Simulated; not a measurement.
# Sn2Ru: one candidate of a structure search, part 2 of 4

Where does this trial cell of Sn2Ru go when cell and atoms are let free?

DFT PBE, scalar-relativistic, plane waves, PAW. The steps go on from the part before.

## (3) Coarse relaxation

input.yaml, as its differences from that of step 2:

```diff
@@ -25 +25,6 @@
   eigenvalues: true
+relax:
+  adjacent_minimum: "off"
+  f_tol: 0.04
+  max_steps: 70
+  cell: { stress_tol: 0.4 }
```

Command:

```bash
$ dft run input.yaml --threads 1 --pin off --max-ram 2560MiB --backend cpu --events-out ev --progress --plain --runs-dir out
```

Output:

```text
Warning: RAYON_NUM_THREADS=1 ignored (pool sized by the plan → 1); use --threads N
Engine: dft, x86_64-unknown-linux-gnu
Pseudopotentials: kind: paw
Pseudopotential: Sn, paw, valence charge 14, recommended cutoff 420 eV (normal), Sn.paw
Pseudopotential: Ru, paw, valence charge 16, recommended cutoff 420 eV (normal), Ru.paw
Functional definition: PBE
  parameter kappa = 0.804
  parameter beta = 0.06672455060314922
  exchange = pbe_x(kappa = kappa, mu = beta*pi^2/3)
  correlation = pbe_c(beta = beta)
Crystal: 6 atoms, lattice volume = 134.964 Å³
Basis set: ecut = 420 eV, 2671 PW (Γ), exchange–correlation on 64×64×108 points (8 copies of the dense FFT grid, shifted against one another)
Bands: 53, of which v1, the nominal top of the filled ones, is band 44 counted from 1 (43 counted from 0)
Symmetry: 12 space group operations
Space group: P63mc (ITA 186), of the structure as read, at distance tolerance 5.1e-5 Å
k-points: 14 of 72
Non-local potential: Sn, projectors of the file, l = 0: 2, l = 1: 2, l = 2: 2, l = 3: 2
Non-local potential: Ru, projectors of the file, l = 0: 3, l = 1: 2, l = 2: 2, l = 3: 1
PAW form: soft (Blöchl's): semilocal exchange-correlation on the pseudo side does not see the compensation charge
PAW one-centre angular grid: Sn, 590 points (default); XC on 64 Gauss nodes
PAW one-centre angular grid: Ru, 590 points (default); XC on 64 Gauss nodes
Initial density: superposition of atomic densities (neutral atoms: chi_scale 0, normalization atom), corrected by the library's trained network
Initial wavefunctions: pseudopotential atomic-orbital guess
Functional: x = pbe(κ = 0.804, μ = 0.2195149727645171), c = pbe(β = 0.06672455060314922)
SCF iter   1: F=—  HF=-35851.860549 eV  |F-HF|=—  |Δ(HF+E_count)|=         —  Δρ=5.90e-3  dr2=1.91e-2  ethr=1.77e-3  ⟨swp⟩=6.8  Hψ=2815  notcnv=0  defer=2
preconditioner: auto → LDOS  [insulator: Δε(μ)=0.122 eV  Ē_g=16.392 eV  σ=0.100 eV  W_gap=0.54  n_scr=36 (ndim 8)  ℏωp=27.1 eV  f_vac=0.016  D(μ)=6.90/eV (n_scr^D=66)  ε∞_Penn≈3.7  β→1.0]
SCF iter   2: F=—  HF=-35851.859335 eV  |F-HF|=—  |Δ(HF+E_count)|=   1.21e-3  Δρ=1.66e-3  dr2=3.07e-3  ethr=2.17e-5  ⟨swp⟩=2.1  Hψ=1463  notcnv=0  defer=3
SCF iter   3: F=—  HF=-35851.858748 eV  |F-HF|=—  |Δ(HF+E_count)|=   5.87e-4  Δρ=6.78e-4  dr2=6.75e-4  ethr=3.49e-6  ⟨swp⟩=2.0  Hψ=1239  notcnv=0  defer=3
SCF iter   4: F=—  HF=-35851.858524 eV  |F-HF|=—  |Δ(HF+E_count)|=   2.24e-4  Δρ=2.42e-4  dr2=7.63e-5  ethr=7.67e-7  ⟨swp⟩=2.0  Hψ=1083  notcnv=0  defer=3
SCF iter   5: F=—  HF=-35851.858516 eV  |F-HF|=—  |Δ(HF+E_count)|=   7.91e-6  Δρ=7.37e-5  dr2=8.98e-6  ethr=8.66e-8  ⟨swp⟩=2.1  Hψ=1182  notcnv=0  defer=3
SCF iter   6: F=—  HF=-35851.858514 eV  |F-HF|=—  |Δ(HF+E_count)|=   2.03e-6  Δρ=1.19e-5  dr2=2.23e-7  ethr=1.02e-8  ⟨swp⟩=2.0  Hψ=1204  notcnv=0  defer=3
SCF iter   7: F=-35851.858514 eV  HF=-35851.858514 eV  |F-HF|=1.28e-8  |Δ(HF+E_count)|=   1.22e-8  Δρ=4.95e-6  dr2=3.64e-8  ethr=1.14e-10  ⟨swp⟩=10.4  Hψ=3463  notcnv=0
SCF 1 converged in 7 iterations: F = -35851.858514 eV  dr2 = 3.64e-8
relax step   1: F+E_penalty+E_count = -35851.85851418 eV  Δ(F+E_penalty+E_count) = +0.000e0 eV  max|allowed force component| = 4.625e0 eV/Å  Δτ_max = 0.0000 Å  P = +9.901 GPa  Ω = 134.964 Å³  (7 SCF iters, dr2 threshold 1.00e-7 eV, accepted)
Crystal: 6 atoms, lattice volume = 142.606 Å³
Basis set: ecut = 420 eV, 2817 PW (Γ), exchange–correlation on 64×64×108 points (8 copies of the dense FFT grid, shifted against one another)
Initial density: handed on by an earlier stage of this run
Initial wavefunctions: those handed on with the density
iter 1 solved again at ethr=2.48e-4 eV; its pass at ethr=3.10e-3 eV (dr2=2.18e-1 eV) is discarded
SCF iter   1: F=—  HF=-35853.301302 eV  |F-HF|=—  |Δ(HF+E_count)|=         —  Δρ=1.39e-2  dr2=2.19e-1  ethr=2.48e-4  ⟨swp⟩=1.2  Hψ=3825  notcnv=0
preconditioner: auto → LDOS  [metal: Δε(μ)=0.094 eV  Ē_g=16.070 eV  σ=0.100 eV  W_gap=0.49  n_scr=36 (ndim 8)  ℏωp=26.4 eV  f_vac=0.020  D(μ)=5.07/eV (n_scr^D=36)  β→1.0]
SCF iter   2: F=—  HF=-35853.266715 eV  |F-HF|=—  |Δ(HF+E_count)|=   3.46e-2  Δρ=7.37e-3  dr2=6.55e-2  ethr=2.48e-4  ⟨swp⟩=2.8  Hψ=1550  notcnv=0
SCF iter   3: F=—  HF=-35853.243168 eV  |F-HF|=—  |Δ(HF+E_count)|=   2.35e-2  Δρ=1.68e-3  dr2=4.70e-3  ethr=7.44e-5  ⟨swp⟩=2.0  Hψ=1371  notcnv=0
SCF iter   4: F=—  HF=-35853.241818 eV  |F-HF|=—  |Δ(HF+E_count)|=   1.35e-3  Δρ=5.36e-4  dr2=4.31e-4  ethr=5.34e-6  ⟨swp⟩=2.0  Hψ=1236  notcnv=0
SCF iter   5: F=—  HF=-35853.241801 eV  |F-HF|=—  |Δ(HF+E_count)|=   1.72e-5  Δρ=1.28e-4  dr2=3.30e-5  ethr=4.90e-7  ⟨swp⟩=2.0  Hψ=1291  notcnv=0
SCF iter   6: F=—  HF=-35853.241810 eV  |F-HF|=—  |Δ(HF+E_count)|=   9.34e-6  Δρ=4.03e-5  dr2=2.73e-6  ethr=3.75e-8  ⟨swp⟩=2.0  Hψ=1324  notcnv=0
SCF iter   7: F=-35853.241810 eV  HF=-35853.241810 eV  |F-HF|=4.57e-8  |Δ(HF+E_count)|=   5.25e-7  Δρ=1.26e-5  dr2=2.23e-7  ethr=6.82e-10  ⟨swp⟩=7.4  Hψ=3335  notcnv=0
SCF 2 converged in 7 iterations: F = -35853.241810 eV  dr2 = 2.23e-7
relax step   2: F+E_penalty+E_count = -35853.24181037 eV  Δ(F+E_penalty+E_count) = -1.383e0 eV  max|allowed force component| = 2.783e-1 eV/Å  Δτ_max = 0.1592 Å  P = -1.837 GPa  Ω = 142.606 Å³  energy of the carried Pulay correction = -3.762e-3 eV  (7 SCF iters, dr2 threshold 6.00e-7 eV, accepted)
Crystal: 6 atoms, lattice volume = 138.065 Å³
Basis set: ecut = 420 eV, 2697 PW (Γ), exchange–correlation on 64×64×108 points (8 copies of the dense FFT grid, shifted against one another)
iter 1 solved again at ethr=8.10e-5 eV; its pass at ethr=3.10e-3 eV (dr2=7.12e-2 eV) is discarded
SCF iter   1: F=—  HF=-35853.396154 eV  |F-HF|=—  |Δ(HF+E_count)|=         —  Δρ=1.03e-2  dr2=7.10e-2  ethr=8.10e-5  ⟨swp⟩=1.9  Hψ=4155  notcnv=0
preconditioner: auto → LDOS  [metal: Δε(μ)=0.022 eV  Ē_g=16.173 eV  σ=0.100 eV  W_gap=0.12  n_scr=36 (ndim 8)  ℏωp=26.8 eV  f_vac=0.011  D(μ)=6.33/eV (n_scr^D=54)  β→1.0]
SCF iter   2: F=—  HF=-35853.387002 eV  |F-HF|=—  |Δ(HF+E_count)|=   9.15e-3  Δρ=4.99e-3  dr2=3.19e-2  ethr=8.06e-5  ⟨swp⟩=2.0  Hψ=1456  notcnv=0
SCF iter   3: F=—  HF=-35853.375675 eV  |F-HF|=—  |Δ(HF+E_count)|=   1.13e-2  Δρ=1.10e-3  dr2=2.00e-3  ethr=3.63e-5  ⟨swp⟩=2.0  Hψ=1376  notcnv=0
SCF iter   4: F=—  HF=-35853.375209 eV  |F-HF|=—  |Δ(HF+E_count)|=   4.66e-4  Δρ=2.89e-4  dr2=1.11e-4  ethr=2.27e-6  ⟨swp⟩=2.0  Hψ=1246  notcnv=0
SCF iter   5: F=—  HF=-35853.375218 eV  |F-HF|=—  |Δ(HF+E_count)|=   8.67e-6  Δρ=8.96e-5  dr2=1.30e-5  ethr=1.26e-7  ⟨swp⟩=2.0  Hψ=1177  notcnv=0
SCF iter   6: F=—  HF=-35853.375219 eV  |F-HF|=—  |Δ(HF+E_count)|=   1.83e-6  Δρ=2.26e-5  dr2=6.39e-7  ethr=1.47e-8  ⟨swp⟩=2.0  Hψ=1242  notcnv=0
SCF iter   7: F=-35853.375219 eV  HF=-35853.375219 eV  |F-HF|=2.69e-9  |Δ(HF+E_count)|=   1.26e-8  Δρ=7.22e-6  dr2=6.63e-8  ethr=6.82e-10  ⟨swp⟩=7.1  Hψ=2965  notcnv=0
SCF 3 converged in 7 iterations: F = -35853.375219 eV  dr2 = 6.63e-8
relax step   3: F+E_penalty+E_count = -35853.37521940 eV  Δ(F+E_penalty+E_count) = -1.334e-1 eV  max|allowed force component| = 5.307e-1 eV/Å  Δτ_max = 0.1457 Å  P = -0.588 GPa  Ω = 138.065 Å³  energy of the carried Pulay correction = -1.552e-3 eV  (7 SCF iters, dr2 threshold 6.00e-7 eV, accepted)
Crystal: 6 atoms, lattice volume = 137.439 Å³
iter 1 solved again at ethr=9.02e-6 eV; its pass at ethr=3.10e-3 eV (dr2=7.94e-3 eV) is discarded
SCF iter   1: F=—  HF=-35853.439958 eV  |F-HF|=—  |Δ(HF+E_count)|=         —  Δρ=2.46e-3  dr2=7.83e-3  ethr=9.02e-6  ⟨swp⟩=2.1  Hψ=3935  notcnv=0
preconditioner: auto → LDOS  [metal: Δε(μ)=0.020 eV  Ē_g=16.231 eV  σ=0.100 eV  W_gap=0.11  n_scr=36 (ndim 8)  ℏωp=26.9 eV  f_vac=0.013  D(μ)=6.18/eV (n_scr^D=54)  β→1.0]
SCF iter   2: F=—  HF=-35853.439671 eV  |F-HF|=—  |Δ(HF+E_count)|=   2.87e-4  Δρ=1.77e-3  dr2=6.28e-3  ethr=8.89e-6  ⟨swp⟩=2.1  Hψ=1331  notcnv=0
SCF iter   3: F=—  HF=-35853.437626 eV  |F-HF|=—  |Δ(HF+E_count)|=   2.05e-3  Δρ=2.73e-4  dr2=1.19e-4  ethr=7.13e-6  ⟨swp⟩=2.0  Hψ=1268  notcnv=0
SCF iter   4: F=—  HF=-35853.437591 eV  |F-HF|=—  |Δ(HF+E_count)|=   3.46e-5  Δρ=6.87e-5  dr2=7.74e-6  ethr=1.35e-7  ⟨swp⟩=2.0  Hψ=1232  notcnv=0
SCF iter   5: F=—  HF=-35853.437591 eV  |F-HF|=—  |Δ(HF+E_count)|=   5.31e-9  Δρ=2.87e-5  dr2=1.57e-6  ethr=8.80e-9  ⟨swp⟩=2.0  Hψ=1332  notcnv=0
SCF iter   6: F=-35853.437591 eV  HF=-35853.437591 eV  |F-HF|=2.11e-10  |Δ(HF+E_count)|=   3.75e-7  Δρ=5.06e-6  dr2=2.93e-8  ethr=6.82e-10  ⟨swp⟩=7.3  Hψ=3018  notcnv=0
SCF 4 converged in 6 iterations: F = -35853.437591 eV  dr2 = 2.93e-8
relax step   4: F+E_penalty+E_count = -35853.43759107 eV  Δ(F+E_penalty+E_count) = -6.237e-2 eV  max|allowed force component| = 2.517e-1 eV/Å  Δτ_max = 0.0320 Å  P = +0.372 GPa  Ω = 137.439 Å³  energy of the carried Pulay correction = -1.242e-3 eV  (6 SCF iters, dr2 threshold 6.00e-7 eV, accepted)
Crystal: 6 atoms, lattice volume = 140.914 Å³
Basis set: ecut = 420 eV, 2747 PW (Γ), exchange–correlation on 64×64×108 points (8 copies of the dense FFT grid, shifted against one another)
iter 1 solved again at ethr=9.68e-6 eV; its pass at ethr=3.10e-3 eV (dr2=8.52e-3 eV) is discarded
SCF iter   1: F=—  HF=-35853.438080 eV  |F-HF|=—  |Δ(HF+E_count)|=         —  Δρ=2.35e-3  dr2=8.85e-3  ethr=9.68e-6  ⟨swp⟩=2.1  Hψ=4093  notcnv=0
preconditioner: auto → LDOS  [metal: Δε(μ)=0.029 eV  Ē_g=16.142 eV  σ=0.100 eV  W_gap=0.16  n_scr=36 (ndim 8)  ℏωp=26.5 eV  f_vac=0.015  D(μ)=5.26/eV (n_scr^D=36)  β→1.0]
SCF iter   2: F=—  HF=-35853.437628 eV  |F-HF|=—  |Δ(HF+E_count)|=   4.51e-4  Δρ=1.42e-3  dr2=5.16e-3  ethr=9.68e-6  ⟨swp⟩=2.2  Hψ=1332  notcnv=0
SCF iter   3: F=—  HF=-35853.436227 eV  |F-HF|=—  |Δ(HF+E_count)|=   1.40e-3  Δρ=3.62e-4  dr2=2.19e-4  ethr=5.86e-6  ⟨swp⟩=2.0  Hψ=1293  notcnv=0
SCF iter   4: F=—  HF=-35853.436153 eV  |F-HF|=—  |Δ(HF+E_count)|=   7.40e-5  Δρ=7.61e-5  dr2=8.24e-6  ethr=2.49e-7  ⟨swp⟩=2.1  Hψ=1174  notcnv=0
SCF iter   5: F=—  HF=-35853.436154 eV  |F-HF|=—  |Δ(HF+E_count)|=   1.24e-6  Δρ=2.73e-5  dr2=1.15e-6  ethr=9.36e-9  ⟨swp⟩=2.0  Hψ=1244  notcnv=0
SCF iter   6: F=-35853.436154 eV  HF=-35853.436154 eV  |F-HF|=2.77e-9  |Δ(HF+E_count)|=   7.80e-8  Δρ=6.31e-6  dr2=4.85e-8  ethr=6.82e-10  ⟨swp⟩=7.0  Hψ=3114  notcnv=0
SCF 5 converged in 6 iterations: F = -35853.436154 eV  dr2 = 4.85e-8
relax step   5: F+E_penalty+E_count = -35853.43615389 eV  Δ(F+E_penalty+E_count) = +1.437e-3 eV  max|allowed force component| = 1.054e-1 eV/Å  Δτ_max = 0.0144 Å  P = -1.343 GPa  Ω = 140.914 Å³  energy of the carried Pulay correction = -2.947e-3 eV  (6 SCF iters, dr2 threshold 6.00e-7 eV, accepted)
Crystal: 6 atoms, lattice volume = 138.480 Å³
Basis set: ecut = 420 eV, 2733 PW (Γ), exchange–correlation on 64×64×108 points (8 copies of the dense FFT grid, shifted against one another)
iter 1 solved again at ethr=2.46e-6 eV; its pass at ethr=3.10e-3 eV (dr2=2.16e-3 eV) is discarded
SCF iter   1: F=—  HF=-35853.458043 eV  |F-HF|=—  |Δ(HF+E_count)|=         —  Δρ=1.52e-3  dr2=2.24e-3  ethr=2.46e-6  ⟨swp⟩=2.1  Hψ=4001  notcnv=0
preconditioner: auto → LDOS  [metal: Δε(μ)=0.071 eV  Ē_g=16.215 eV  σ=0.100 eV  W_gap=0.36  n_scr=36 (ndim 8)  ℏωp=26.8 eV  f_vac=0.013  D(μ)=5.39/eV (n_scr^D=36)  β→1.0]
SCF iter   2: F=—  HF=-35853.457854 eV  |F-HF|=—  |Δ(HF+E_count)|=   1.88e-4  Δρ=5.80e-4  dr2=4.91e-4  ethr=2.46e-6  ⟨swp⟩=2.0  Hψ=1294  notcnv=0
SCF iter   3: F=—  HF=-35853.457673 eV  |F-HF|=—  |Δ(HF+E_count)|=   1.81e-4  Δρ=2.70e-4  dr2=1.04e-4  ethr=5.58e-7  ⟨swp⟩=2.0  Hψ=1330  notcnv=0
SCF iter   4: F=—  HF=-35853.457644 eV  |F-HF|=—  |Δ(HF+E_count)|=   2.91e-5  Δρ=9.22e-5  dr2=1.09e-5  ethr=1.19e-7  ⟨swp⟩=2.8  Hψ=1260  notcnv=0
SCF iter   5: F=—  HF=-35853.457641 eV  |F-HF|=—  |Δ(HF+E_count)|=   3.14e-6  Δρ=2.47e-5  dr2=9.68e-7  ethr=1.24e-8  ⟨swp⟩=2.1  Hψ=1253  notcnv=0
SCF iter   6: F=-35853.457640 eV  HF=-35853.457640 eV  |F-HF|=4.27e-9  |Δ(HF+E_count)|=   2.97e-7  Δρ=3.90e-6  dr2=1.81e-8  ethr=6.82e-10  ⟨swp⟩=7.4  Hψ=2934  notcnv=0
SCF 6 converged in 6 iterations: F = -35853.457640 eV  dr2 = 1.81e-8
relax step   6: F+E_penalty+E_count = -35853.45764049 eV  Δ(F+E_penalty+E_count) = -2.149e-2 eV  max|allowed force component| = 2.272e-2 eV/Å  Δτ_max = 0.0170 Å  P = -0.047 GPa  Ω = 138.480 Å³  energy of the carried Pulay correction = -1.757e-3 eV  (6 SCF iters, dr2 threshold 6.00e-7 eV, accepted)
Basis set: ecut = 420 eV, 2733 PW (Γ), exchange–correlation on 60×60×120 points (8 copies of the dense FFT grid, shifted against one another)
Initial wavefunctions: pseudopotential atomic-orbital guess (no wavefunctions were taken with the density)
iter 1 solved again at ethr=4.64e-8 eV; its pass at ethr=3.10e-3 eV (dr2=4.08e-5 eV) is discarded
SCF iter   1: F=—  HF=-35853.461506 eV  |F-HF|=—  |Δ(HF+E_count)|=         —  Δρ=3.72e-4  dr2=1.17e-5  ethr=4.64e-8  ⟨swp⟩=3.8  Hψ=5070  notcnv=0
preconditioner: auto → LDOS  [metal: Δε(μ)=0.069 eV  Ē_g=16.217 eV  σ=0.100 eV  W_gap=0.35  n_scr=36 (ndim 8)  ℏωp=26.8 eV  f_vac=0.014  D(μ)=5.42/eV (n_scr^D=36)  β→1.0]
SCF iter   2: F=—  HF=-35853.462596 eV  |F-HF|=—  |Δ(HF+E_count)|=   1.09e-3  Δρ=5.06e-5  dr2=3.54e-6  ethr=1.33e-8  ⟨swp⟩=2.0  Hψ=1360  notcnv=0
SCF iter   3: F=—  HF=-35853.462591 eV  |F-HF|=—  |Δ(HF+E_count)|=   5.75e-6  Δρ=1.40e-5  dr2=1.98e-7  ethr=4.02e-9  ⟨swp⟩=2.0  Hψ=1357  notcnv=0
SCF iter   4: F=-35853.462591 eV  HF=-35853.462591 eV  |F-HF|=3.42e-9  |Δ(HF+E_count)|=   1.46e-7  Δρ=2.01e-6  dr2=3.82e-9  ethr=4.36e-12  ⟨swp⟩=6.3  Hψ=3923  notcnv=0
SCF 7 converged in 4 iterations: F = -35853.462591 eV  dr2 = 3.82e-9
relax step   7: F+E_penalty+E_count = -35853.46259070 eV  Δ(F+E_penalty+E_count) = -4.950e-3 eV  max|allowed force component| = 2.170e-2 eV/Å  Δτ_max = 0.0000 Å  P = -0.006 GPa  Ω = 138.480 Å³  stress off target by 1.43e-1 GPa  SCF on the basis re-selected at this cell (its energy is not comparable with the rows above)  (4 SCF iters)
basis re-selected at this cell: Δ(F+E_penalty+E_count) = -4.950e-3 eV, ΔP = +0.040 GPa vs the last step (what re-selecting the basis moved, of the pressure what is left beyond the Pulay correction that the steps carried, after the strain that the cell walked since its last selection, with what the two solves' SCF thresholds leave and, on support functions, any second-order correction that the steps lacked; it is no measure of the basis error at this ecutwfc). The dense FFT grid was sized anew with the basis: this SCF ran on 30×30×60 points, the steps before it on 32×32×54, so part of this shift can come from that change (see relax.cell in the input reference). This SCF's stress stands 1.43e-1 GPa from its target on what of the cell is left free (relax.cell.stress_tol is 4.00e-1 GPa) and its largest allowed force component is 2.17e-2 eV/Å (relax.f_tol is 4.00e-2 eV/Å): within both
SCF converged after 4 iterations
Free energy (F): -35853.462591 eV
Harris-Foulkes:  -35853.462591 eV  (|F-HF|=3.42e-9)
Internal energy: -35853.435474 eV  (E = F + TS)
E sigma→0 (E₀):  -35853.449032 eV
Entropy (-TS):   -0.027117 eV (-4.520 meV/atom)
Fermi energy:    12.465800 eV
--- Per-component energies (eV) ---
  E_band       = -637.968567
  E_kinetic    = 1784.041061
  E_local      = -7298.119008  (includes V_loc(G=0)·N_el)
  E_nonlocal   = 564.958815
  E_hartree    = 3526.279994
  E_xc         = -1909.254589
  E_vxc        = -860.547337  (∫ρ·V_xc dr)
  E_paw        = -23477.339922  (= ΣΔE_a)
  E_vpaw       = -1880.861677  (= ΣTr[D̂ρ^β])
  E_aug_tail   = -0.000354  (compensation charges beyond the density's cutoff)
  E_ewald      = -9044.001472
  E_smearing   = -0.027117  (= −TS)
  E_closure    = 0.000000  (closes the sum)
  Σ components = -35853.462591   (vs F -35853.462591, Δ=0.00e0)
--- Forces (eV/Å), atoms counted from 1 ---
  atom   1  Sn    -0.00000000     0.00000000     0.00605818
  atom   2  Sn     0.00000000    -0.00000000     0.00605818
  atom   3  Sn    -0.00000000     0.00000000     0.01563423
  atom   4  Sn     0.00000000    -0.00000000     0.01563423
  atom   5  Ru    -0.00000000     0.00000000    -0.02170379
  atom   6  Ru     0.00000000    -0.00000000    -0.02170379
  max |Σ_I F_I| component: 2.28e-5 eV/Å
--- Stress (GPa, compression-positive) ---
       -0.081311       0.000000      -0.000000
        0.000000      -0.081311       0.000000
       -0.000000       0.000000       0.143356
  P = ⅓ Tr σ = -0.0064 GPa (-0.064 kbar)
--- Band table (eV; the first three rows and the last of 14) ---
  k-point 0: bands = ["-59.1855", "-59.1855", "-29.2877", "-29.2877", "-29.2877", "-29.2877", "-29.1927", "-29.1918", "-8.7571", "-8.7538", "-8.7538", "-8.7528", "-8.7528", "-8.7159", "-8.6391", "-8.6391", "-8.6287", "-8.6287", "-8.6095", "-8.6095", "-8.6026", "-8.5913", "-8.5913", "-8.5738", "-8.5576", "-8.5576", "-8.4797", "-8.4797", "2.1446", "3.8880", "4.7822", "8.4304", "9.2800", "9.2800", "9.6774", "9.6774", "10.3330", "11.1857", "11.1857", "11.4551", "11.4551", "11.4868", "13.9377", "13.9377", "14.4279", "14.8166", "15.4638", "15.8536", "15.8536", "16.3437", "16.3437", "16.4494", "17.7242"]
  k-point 1: bands = ["-59.1855", "-59.1855", "-29.2877", "-29.2877", "-29.2877", "-29.2877", "-29.1923", "-29.1923", "-8.7499", "-8.7499", "-8.7499", "-8.7499", "-8.7384", "-8.7384", "-8.6503", "-8.6503", "-8.6503", "-8.6503", "-8.5946", "-8.5946", "-8.5946", "-8.5946", "-8.5863", "-8.5863", "-8.5114", "-8.5114", "-8.5114", "-8.5114", "2.6857", "2.6857", "6.7014", "6.7014", "9.4576", "9.4576", "9.4576", "9.4576", "11.2326", "11.2326", "11.3341", "11.3341", "11.3341", "11.3341", "13.8784", "13.8784", "14.6248", "14.6248", "14.6248", "14.6248", "17.0339", "17.0339", "17.1410", "17.1410", "17.1410"]
  k-point 2: bands = ["-59.1855", "-59.1855", "-29.2884", "-29.2884", "-29.2877", "-29.2877", "-29.1926", "-29.1918", "-8.7553", "-8.7552", "-8.7452", "-8.7436", "-8.7420", "-8.7141", "-8.6462", "-8.6399", "-8.6370", "-8.6312", "-8.6117", "-8.6045", "-8.6039", "-8.5906", "-8.5815", "-8.5767", "-8.5644", "-8.5584", "-8.4956", "-8.4828", "2.4431", "4.1903", "4.9444", "7.6648", "9.2557", "9.3847", "9.4173", "9.9003", "10.4870", "10.9478", "11.0891", "11.4841", "11.5104", "11.6768", "12.5157", "13.2659", "14.1001", "14.3434", "14.8416", "15.3745", "15.5765", "16.0919", "16.0971", "17.0454", "18.1325"]
  k-point 13: bands = ["-59.1854", "-59.1854", "-29.2898", "-29.2898", "-29.2887", "-29.2887", "-29.1918", "-29.1918", "-8.7412", "-8.7412", "-8.7265", "-8.7265", "-8.6949", "-8.6949", "-8.6504", "-8.6504", "-8.6279", "-8.6279", "-8.6268", "-8.6268", "-8.6052", "-8.6052", "-8.5818", "-8.5818", "-8.5648", "-8.5648", "-8.5305", "-8.5305", "5.1707", "5.1707", "5.3922", "5.3922", "8.4703", "8.4703", "9.4897", "9.4897", "10.3795", "10.3795", "10.6092", "10.6092", "11.6092", "11.6092", "11.8318", "11.8318", "12.6508", "12.6508", "13.6907", "13.6907", "15.1813", "15.1813", "18.4243", "18.4243", "19.7043"]
--- Relaxed structure (6 steps of the walk, 6 accepted, 1 SCFs on fresh bases) ---
  F+E_penalty+E_count = -35853.46259070 eV   max|allowed force component| = 2.170e-2 eV/Å   (the final SCF, on the basis selected at the relaxed cell)
  cell:  # Å, volume = 138.4802 Å³
    - [4.392785512374427, 2.778315088589973e-9, 2.284938834378108e-34]
    - [-2.196392758593305, 3.8042638457033373, 1.0730420996494031e-33]
    - [1.8725261217937561e-34, -3.745052243587512e-33, 8.286614889072535]
  atoms:
    - { symbol: Sn, position: [0.3333333333333333, 0.6666666666666667, 0.3131398679541328] }
    - { symbol: Sn, position: [0.6666666666666665, 0.3333333333333333, 0.8131398679541326] }
    - { symbol: Sn, position: [-1.5636453486760157e-34, 3.107501694648359e-33, 0.5578145714514354] }
    - { symbol: Sn, position: [-6.9202614289251086e-34, -2.9992263736617222e-33, 0.05781457145143539] }
    - { symbol: Ru, position: [0.3333333333333333, 0.6666666666666667, -0.015706919405568093] }
    - { symbol: Ru, position: [0.6666666666666665, 0.3333333333333333, 0.484293080594432] }
```

Wall time 25 s (1 thread of AMD EPYC 9R45 (Zen 5), shared host); peak memory 0.45 GiB.

Relaxation path:

| step | energy from step 1 (eV/cell) | largest force component (eV/Å) | pressure (GPa) | volume (Å³) |
| --- | --- | --- | --- | --- |
| 1 | 0.0000 | 4.6246 | 9.90 | 134.96 |
| 2 | -1.3833 | 0.2783 | -1.84 | 142.61 |
| 3 | -1.5167 | 0.5307 | -0.59 | 138.06 |
| 4 | -1.5791 | 0.2517 | 0.37 | 137.44 |
| 5 | -1.5776 | 0.1054 | -1.34 | 140.91 |
| 6 | -1.5991 | 0.0227 | -0.05 | 138.48 |
| 7 | -1.6041 | 0.0217 | -0.01 | 138.48 |

Step 1 is the start. Step 7 repeats the geometry before it on a plane-wave basis chosen anew for that cell, so its energy need not be comparable with the rows above. The walk judges its steps with a correction for the finite basis (Pulay term) that this column leaves out, so accepted steps can climb here and lower ones be refused.

|  | before | after | change |
| --- | --- | --- | --- |
| a (Å) | 4.564 | 4.393 | -3.8 % |
| b (Å) | 4.564 | 4.393 | -3.8 % |
| c (Å) | 7.481 | 8.287 | +10.8 % |
| volume (Å³/atom) | 22.49 | 23.08 | +2.6 % |
| shortest distance (Å) | 2.314 | 2.608 | +12.7 % |
| space group (0.01 Å) | P6_3mc | P6_3mc | same |

The run keeps the 12 symmetry operations of the start, so it could not have lowered the symmetry.

(Continued in part 3 of 4.)
